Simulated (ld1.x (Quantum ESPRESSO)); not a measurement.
# Er: variants of one PAW potential

Aim: generate and test one potential in full, then change one design choice at a time and see what happens to hardness, ghosts and transferability.

The numbers are computed with ld1.x (Quantum ESPRESSO) 7.5 (LDA (PZ), scalar-relativistic, spin-unpolarised reference atom).

2 further runs of the same task are left out: 1 that didn't finish, 1 set aside as unsound or not needed.

## Step 1: Settings

The settings as typed:

- element: erbium (Er, Z = 68)
- type: PAW
- frozen core: [Kr] 4d10
- valence charge: 22
- reference configuration: 4f12 5s2 5p6 5d0 6s1 6p0 (charge +1)
- partial waves: 5s (bound): rcut 2.20, rcutus 2.40 bohr; 6s (bound): rcut 2.20, rcutus 2.40 bohr; 5p (bound): rcut 2.05, rcutus 2.45 bohr; 6p (bound, empty): rcut 2.05, rcutus 2.45 bohr; 5d (bound, empty): rcut 1.75, rcutus 1.95 bohr; 5d channel at 0.4 Ry: rcut 1.75, rcutus 1.95 bohr; 4f (bound): rcut 0.60, rcutus 0.70 bohr; 4f channel at 0.8 Ry: rcut 0.60, rcutus 0.70 bohr
- local potential: all-electron potential smoothed inside 0.55 bohr (lloc = -1)
- core correction: Bessel-smoothed model core inside 0.60 bohr
- augmentation charge: BESSEL, radius 0.50 bohr

The nodes and maxima of the atom's own shells, from an earlier all-electron run, set the scale for the radii.

All-electron outer shells of the reference configuration (LDA (PZ), scalar-relativistic, ld1.x):

```tsv
shell	level (eV)	outermost node (bohr)	outermost maximum (bohr)
4p	-320.58	0.27	0.49
4d	-171.85	0.25	0.51
5s	-58.76	0.60	1.11
5p	-33.24	0.65	1.28
4f	-10.02	–	0.51
6s	-9.34	1.51	3.14
5d	-6.95	0.73	2.00
6p	-5.62	1.84	4.08
```

## Step 2: The first potential

Er.in reads:

```
 &input
   title='Er', zed=68., rel=1, dft='PZ', iswitch=3,
   config='[Xe] 4f12 5d0 6s1 6p0',
   nld=4, rlderiv=2.65, eminld=-6.0, emaxld=5.0, deld=0.02
 /
 &inputp
   pseudotype=3, lpaw=.true., tm=.true., lloc=-1, rcloc=0.55,
   nlcc=.true., new_core_ps=.true., rcore=0.60,
   which_augfun='BESSEL', rmatch_augfun=0.50,
   file_pseudopw='Er.UPF', file_wfcaegen='ae.wfc', file_wfcncgen='nc.wfc', file_beta='beta', file_chi='chi', file_wfcusgen='us.wfc'
 /
8
5S  1  0   2.00   0.00  2.20  2.40  0.0
6S  2  0   1.00   0.00  2.20  2.40  0.0
5P  2  1   6.00   0.00  2.05  2.45  0.0
6P  3  1   0.00   0.00  2.05  2.45  0.0
5D  3  2   0.00   0.00  1.75  1.95  0.0
5D  3  2   0.00   0.40  1.75  1.95  0.0
4F  4  3  12.00   0.00  0.60  0.70  0.0
4F  4  3   0.00   0.80  0.60  0.70  0.0
 &test
   configts(1)='4f12 5s2 5p6 5d0 6s1 6p0'
 /
```

Started as:

```bash
$ ld1.x < Er.in > Er.out
```

The output, Er.out (without the banner and most projector matrices):

```text
     Program LD1 v.7.5
     --------------------------- All-electron run ----------------------------

     Er
     scalar relativistic calculation

     atomic number is 68.00
     dft =PZ   lsd =0 sic =0 latt =0  beta=0.20 tr2=1.0E-14
     Exchange-correlation= PZ
                           (   1   1   0   0   0   0   0)
     mesh =1267 r(mesh) = 100.03222 a.u. xmin = -7.00 dx = 0.01250
     1 Ry =  13.60569312 eV, c = 137.03599908

     n l     nl                  e(Ry)          e(Ha)          e(eV)
     1 0     1S 1( 2.00)     -4213.8366     -2106.9183    -57332.1675
     2 0     2S 1( 2.00)      -708.3965      -354.1982     -9638.2252
     2 1     2P 1( 6.00)      -626.8446      -313.4223     -8528.6556
     3 0     3S 1( 2.00)      -159.0609       -79.5304     -2164.1333
     3 1     3P 1( 6.00)      -134.2568       -67.1284     -1826.6563
     4 0     4S 1( 2.00)       -31.7233       -15.8617      -431.6177
     4 1     4P 1( 6.00)       -23.5620       -11.7810      -320.5776
     3 2     3D 1(10.00)      -103.1546       -51.5773     -1403.4903
     5 0     5S 1( 2.00)        -4.3186        -2.1593       -58.7574
     5 1     5P 1( 6.00)        -2.4433        -1.2216       -33.2425
     4 2     4D 1(10.00)       -12.6311        -6.3155      -171.8548
     4 3     4F 1(12.00)        -0.7367        -0.3683       -10.0227
     5 2     5D 1( 0.00)        -0.5105        -0.2552        -6.9452
     6 0     6S 1( 1.00)        -0.6863        -0.3431        -9.3370
     6 1     6P 1( 0.00)        -0.4132        -0.2066        -5.6222

     final scf error:  3.2E-15 reached in  37 iterations

     Etot =  -26155.739420 Ry,  -13077.869710 Ha, -355866.963956 eV

     Ekin =   28354.085322 Ry,   14177.042661 Ha,  385776.983671 eV
     Encl =  -64178.583593 Ry,  -32089.291796 Ha, -873194.113434 eV
     Eh   =   10207.182692 Ry,    5103.591346 Ha,  138875.795354 eV
     Exc  =    -538.423841 Ry,    -269.211920 Ha,   -7325.629547 eV

     normalization and overlap integrals

     s(1S/1S) =  1.000000  <r> =   0.0204  <r2> =    0.0006  r(max) =   0.0128
     s(2S/2S) =  1.000000  <r> =   0.0865  <r2> =    0.0088  r(max) =   0.0728
     s(2P/2P) =  1.000000  <r> =   0.0767  <r2> =    0.0072  r(max) =   0.0596
     s(3S/3S) =  1.000000  <r> =   0.2256  <r2> =    0.0581  r(max) =   0.2081
     s(3P/3P) =  1.000000  <r> =   0.2247  <r2> =    0.0585  r(max) =   0.2030
     s(4S/4S) =  1.000000  <r> =   0.5084  <r2> =    0.2919  r(max) =   0.4750
     s(4P/4P) =  1.000000  <r> =   0.5394  <r2> =    0.3312  r(max) =   0.4931
     s(3D/3D) =  1.000000  <r> =   0.2039  <r2> =    0.0488  r(max) =   0.1662
     s(5S/5S) =  1.000000  <r> =   1.2522  <r2> =    1.7685  r(max) =   1.1113
     s(5P/5P) =  1.000000  <r> =   1.4945  <r2> =    2.5496  r(max) =   1.2751
     s(4D/4D) =  1.000000  <r> =   0.5841  <r2> =    0.3964  r(max) =   0.5120
     s(4F/4F) =  1.000000  <r> =   0.8265  <r2> =    0.9472  r(max) =   0.5056
     s(5D/5D) =  1.000000  <r> =   2.7707  <r2> =    9.3076  r(max) =   1.9997
     s(6S/6S) =  1.000000  <r> =   3.5814  <r2> =   14.4406  r(max) =   3.1361
     s(6P/6P) =  1.000000  <r> =   4.6524  <r2> =   24.3841  r(max) =   4.0775

     ------------------------ End of All-electron run ------------------------

     --------------------- Generating PAW atomic setup --------------------

      Generating local potential from pseudized AE potential:
      Matching radius rcloc =   0.5500

      Local pseudo, rcloc= 0.552 Estimated cut-off energy=    80.46 Ry

      Computing core charge for nlcc:

       r > 0.60 : true rho core
      Core charge pseudized with two Bessel functions
      Integrated core pseudo-charge :  25.58
      Wfc-us  5S rcutus= 2.412  Estimated cut-off energy=     9.87 Ry
      Wfc-us  6S rcutus= 2.412  Estimated cut-off energy=    20.22 Ry
      Wfc-us  5P rcutus= 2.473  Estimated cut-off energy=    14.02 Ry
      Wfc-us  6P rcutus= 2.473  Estimated cut-off energy=    26.26 Ry
      Wfc-us  5D rcutus= 1.926  Estimated cut-off energy=    29.77 Ry
      Wfc-us  5D rcutus= 1.926  Estimated cut-off energy=    31.68 Ry
      Wfc-us  4F rcutus= 0.709  Estimated cut-off energy=   308.59 Ry
      Wfc-us  4F rcutus= 0.709  Estimated cut-off energy=   314.21 Ry

     Required augmentation: BESSEL   radius:    0.500000
     Suggested rho cutoff for augmentation: 604.77 Ry

     Estimated PAW energy = -869.153847 Ryd

     The PAW screened D coefficients
    13.69502    17.03901     0.00000     0.00000     0.00000     0.00000
     0.00000     0.00000
    17.03901    18.19681     0.00000     0.00000     0.00000     0.00000
     0.00000     0.00000
     0.00000     0.00000     1.49000     2.71582     0.00000     0.00000
     0.00000     0.00000
     0.00000     0.00000     2.71582     2.53461     0.00000     0.00000
     0.00000     0.00000
     0.00000     0.00000     0.00000     0.00000     0.44435     0.47070
     0.00000     0.00000
     0.00000     0.00000     0.00000     0.00000     0.47070     0.50275
     0.00000     0.00000
     0.00000     0.00000     0.00000     0.00000     0.00000     0.00000
    -2.43109    -1.67620
     0.00000     0.00000     0.00000     0.00000     0.00000     0.00000
    -1.67620    -1.14887

     The PAW descreened D coefficients (US)
    13.82521   -51.64993     0.00000     0.00000     0.00000     0.00000
     0.00000     0.00000
   -51.64993   -54.99414     0.00000     0.00000     0.00000     0.00000
     0.00000     0.00000
     0.00000     0.00000    36.14207   -24.75890     0.00000     0.00000
     0.00000     0.00000
     0.00000     0.00000   -24.75890   -29.48422     0.00000     0.00000
     0.00000     0.00000
     0.00000     0.00000     0.00000     0.00000    -2.37864    -2.20249
     0.00000     0.00000
     0.00000     0.00000     0.00000     0.00000    -2.20249    -2.00920
     0.00000     0.00000
     0.00000     0.00000     0.00000     0.00000     0.00000     0.00000
    20.17856    14.82322
     0.00000     0.00000     0.00000     0.00000     0.00000     0.00000
    14.82322    10.93290

     ------------------- End of pseudopotential generation -------------------

     [... the all-electron block is printed once more ...]


     Computing logarithmic derivative in   2.64921
     Computing logarithmic derivative in   2.64921
     Computing the partial wave expansion
     R is outside the sphere for l=    0 j= 0.00
     R is outside the sphere for l=    0 j= 0.00
     R is outside the sphere for l=    1 j= 0.00
     R is outside the sphere for l=    1 j= 0.00
     R is outside the sphere for l=    2 j= 0.00
     R is outside the sphere for l=    2 j= 0.00
     R is outside the sphere for l=    3 j= 0.00
     R is outside the sphere for l=    3 j= 0.00

     ---------------------- Testing the pseudopotential ----------------------

     Er
     scalar relativistic calculation

     atomic number is 68.00   valence charge is 22.00
     dft = SLA  PZ   NOGX NOGC   lsd =0 sic =0 latt =0  beta=0.20 tr2=1.0E-14
     mesh =1267 r(mesh) = 100.03222 xmin = -7.00 dx = 0.01250

     n l     nl             e AE (Ry)        e PS (Ry)    De AE-PS (Ry)
     4 3     4F   1(12.00)       -0.73665       -0.73652       -0.00014
     1 0     5S   1( 2.00)       -4.31859       -4.31875        0.00016
     2 1     5P   1( 6.00)       -2.44328       -2.44342        0.00014
     3 2     5D   1( 0.00)       -0.51046       -0.51051        0.00005
     2 0     6S   1( 1.00)       -0.68626       -0.68629        0.00003
     3 1     6P   1( 0.00)       -0.41322       -0.41324        0.00002

     eps = 9.4E-15  iter = 14

     Etot =  -26155.739420 Ry,  -13077.869710 Ha, -355866.963956 eV
     Etotps =  -869.150357 Ry,    -434.575178 Ha,  -11825.393030 eV

     Ekin =     718.073532 Ry,     359.036766 Ha,    9769.888110 eV
     Encl =   -1411.916466 Ry,    -705.958233 Ha,  -19210.102147 eV
     Ehrt =     363.116335 Ry,     181.558168 Ha,    4940.449427 eV
     Ecxc =    -538.423758 Ry,    -269.211879 Ha,   -7325.628419 eV
     (Ecc =     -99.905471 Ry,     -49.952736 Ha,   -1359.283183 eV)

     ---------------------- End of pseudopotential test ----------------------
```

It took 6 s on 1 thread, shared host. (Generation and the later configuration tests together.)

All-electron and pseudo partial waves u(r) = r·R(r), from the program's wave files:

| r (bohr) | 6p AE | 6p PS | 4f AE | 4f PS |
| --- | --- | --- | --- | --- |
| 0.123 | 0.0649 | 0.0203 | 0.1739 | 0.0192 |
| 0.245 | 0.0160 | 0.0775 | 0.6626 | 0.2230 |
| 0.368 | -0.1224 | 0.1639 | 1.0082 | 0.6762 |
| 0.490 | -0.1164 | 0.2653 | 1.1160 | 1.0391 |
| 0.613 | -0.0212 | 0.3682 | 1.0816 | 1.0835 |
| 0.735 | 0.0866 | 0.4565 | 0.9875 | 0.9875 |
| 0.858 | 0.1715 | 0.5193 | 0.8758 | 0.8758 |
| 0.980 | 0.2217 | 0.5475 | 0.7674 | 0.7674 |
| 1.103 | 0.2397 | 0.5388 | 0.6680 | 0.6680 |
| 1.225 | 0.2313 | 0.4955 | 0.5813 | 0.5813 |
| 1.348 | 0.2032 | 0.4235 | 0.5058 | 0.5058 |
| 1.470 | 0.1618 | 0.3332 | 0.4415 | 0.4415 |
| 1.593 | 0.1114 | 0.2332 | 0.3860 | 0.3860 |
| 1.715 | 0.0564 | 0.1345 | 0.3389 | 0.3389 |
| 1.838 | -0.0011 | 0.0423 | 0.2982 | 0.2982 |
| 1.960 | -0.0581 | -0.0381 | 0.2634 | 0.2634 |
| 2.083 | -0.1142 | -0.1074 | 0.2331 | 0.2331 |
| 2.205 | -0.1673 | -0.1659 | 0.2071 | 0.2071 |
| 2.328 | -0.2176 | -0.2175 | 0.1842 | 0.1842 |
| 2.450 | -0.2638 | -0.2638 | 0.1644 | 0.1644 |
| 2.573 | -0.3065 | -0.3065 | 0.1470 | 0.1470 |
| 2.695 | -0.3449 | -0.3449 | 0.1317 | 0.1317 |
| 2.818 | -0.3794 | -0.3794 | 0.1182 | 0.1182 |
| 2.940 | -0.4097 | -0.4097 | 0.1063 | 0.1063 |
| 3.063 | -0.4363 | -0.4363 | 0.0957 | 0.0957 |
| 3.185 | -0.4589 | -0.4589 | 0.0863 | 0.0863 |

## Step 3: Configuration tests

Er.test.in reads:

```
 &input
   title='Er', zed=68., rel=1, dft='PZ', iswitch=2,
   config='[Xe] 4f12 5d0 6s1 6p0'
 /
 &test
   file_pseudo='Er.UPF', nconf=10,
   configts(1)='4f12 5s2 5p6 5d0 6s1 6p0',
   configts(2)='4f12 5s2 5p6 5d0 6s2 6p0',
   configts(3)='4f12 5s2 5p6 5d0 6s0 6p0',
   configts(4)='4f11 5s2 5p6 5d0 6s0 6p0',
   configts(5)='4f13 5s2 5p6 5d0 6s0 6p0',
   configts(6)='4f12 5s2 5p5 5d0 6s2 6p0',
   configts(7)='4f12 5s2 5p6 5d0 6s1.5 6p0',
   configts(8)='4f11 5s2 5p6 5d1 6s2 6p0',
   configts(9)='4f12 5s2 5p6 5d0 6s1 6p0', lsdts(9)=1,
   configts(10)='4f12 5s2 5p6 5d0 6s2 6p0', lsdts(10)=1
 /
```

Started as:

```bash
$ ld1.x < Er.test.in > Er.test.out
```

Er.test.out, the pseudopotential blocks:

```text
     ---------------------- Testing the pseudopotential ----------------------

     Er
     scalar relativistic calculation

     atomic number is 68.00   valence charge is 22.00
     dft =SLA  PZ   NOGX NOGC   lsd =0 sic =0 latt =0  beta=0.20 tr2=1.0E-14
     mesh =1267 r(mesh) = 100.03222 xmin = -7.00 dx = 0.01250

     n l     nl             e AE (Ry)        e PS (Ry)    De AE-PS (Ry)
     4 3     4F   1(12.00)       -0.73665       -0.73652       -0.00014
     1 0     5S   1( 2.00)       -4.31859       -4.31875        0.00016
     2 1     5P   1( 6.00)       -2.44328       -2.44342        0.00014
     3 2     5D   1( 0.00)       -0.51046       -0.51051        0.00005
     2 0     6S   1( 1.00)       -0.68626       -0.68629        0.00003
     3 1     6P   1( 0.00)       -0.41322       -0.41324        0.00002

     eps = 9.5E-15  iter = 14

     Etot =  -26155.739420 Ry,  -13077.869710 Ha, -355866.963953 eV
     Etotps =  -869.150357 Ry,    -434.575178 Ha,  -11825.393030 eV

     Ekin =     718.073532 Ry,     359.036766 Ha,    9769.888110 eV
     Encl =   -1411.916466 Ry,    -705.958233 Ha,  -19210.102147 eV
     Ehrt =     363.116335 Ry,     181.558168 Ha,    4940.449427 eV
     Ecxc =    -538.423758 Ry,    -269.211879 Ha,   -7325.628419 eV
     (Ecc =     -99.905471 Ry,     -49.952736 Ha,   -1359.283183 eV)

     ---------------------- End of pseudopotential test ----------------------
```

9 tests gave no usable energy difference (4f12 5s2 5p6 5d0 6s2 6p0; 4f12 5s2 5p6 5d0 6s0 6p0; 4f11 5s2 5p6 5d0 6s0 6p0; 4f13 5s2 5p6 5d0 6s0 6p0; others); the test run stopped with "negative rho".

## Step 4: Does it scatter like the atom?

Taken from the files of the generation run. The phase is arctan(r·u′/u) with u = r·R, unwrapped, with energies in Ry. A pole is an energy at which the radial function vanishes at the test radius. The pseudo phase is shifted by a multiple of π to meet the all-electron one at the reference energy. Levels narrower than the energy grid can be missing from the poles. Left out: s, p, where the overlap operator is not positive , so their phases aren't trusted. The last column is the largest difference on the grid between −1 and +1 Ry.

| channel | radius (bohr) | reference (Ry) | poles AE | poles PS | window around the reference with phases within 0.05 rad (Ry) | largest difference near zero (rad) |
| --- | --- | --- | --- | --- | --- | --- |
| d | 2.65 | -0.51 | 0.58 | 0.58 | the whole range | 0.000 |
| f | 2.65 | -0.74 | -0.69, 3.89 | -0.69, 3.89 | the whole range | 0.001 |

Phases (rad) along the scan:

| E (Ry) | f AE | f PS | d AE | d PS |
| --- | --- | --- | --- | --- |
| -6.00 | 1.421 | 1.421 | 1.407 | 1.407 |
| -5.48 | 1.415 | 1.415 | 1.398 | 1.398 |
| -4.96 | 1.407 | 1.407 | 1.388 | 1.388 |
| -4.44 | 1.399 | 1.399 | 1.375 | 1.375 |
| -3.92 | 1.389 | 1.389 | 1.359 | 1.359 |
| -3.40 | 1.377 | 1.377 | 1.339 | 1.339 |
| -2.88 | 1.362 | 1.362 | 1.311 | 1.311 |
| -2.36 | 1.343 | 1.343 | 1.269 | 1.269 |
| -1.84 | 1.316 | 1.316 | 1.198 | 1.198 |
| -1.32 | 1.271 | 1.271 | 1.041 | 1.041 |
| -0.80 | 0.782 | 0.783 | 0.445 | 0.445 |
| -0.28 | -1.885 | -1.885 | -1.062 | -1.062 |
| 0.24 | -2.006 | -2.006 | -1.468 | -1.468 |
| 0.76 | -2.220 | -2.220 | -1.609 | -1.609 |
| 1.28 | -2.807 | -2.807 | -1.699 | -1.700 |
| 1.80 | -3.882 | -3.882 | -1.787 | -1.788 |
| 2.32 | -4.365 | -4.365 | -1.910 | -1.911 |
| 2.84 | -4.549 | -4.549 | -2.157 | -2.160 |
| 3.36 | -4.646 | -4.646 | -2.892 | -2.908 |
| 3.88 | -4.711 | -4.711 | -3.964 | -3.977 |
| 4.40 | -4.764 | -4.765 | -4.349 | -4.355 |
| 4.92 | -4.818 | -4.818 | -4.498 | -4.503 |

## Step 5: Cutoff and ghost test in a Bessel basis

This step uses the generator's waves and projectors in a separate script. Basis: spherical Bessel functions vanishing at 20 bohr, q² up to the cutoff; potential fixed at the reference.

No cutoffs are read. The overlap operator is not positive in s, p (lowest eigenvalue -1.217), so the test is not defined there. Ghost test: ghost state, bound below the all-electron valence or empty levels of the same l: d at -168.1 eV (s, p not tested).

[end of part 1 of 2]
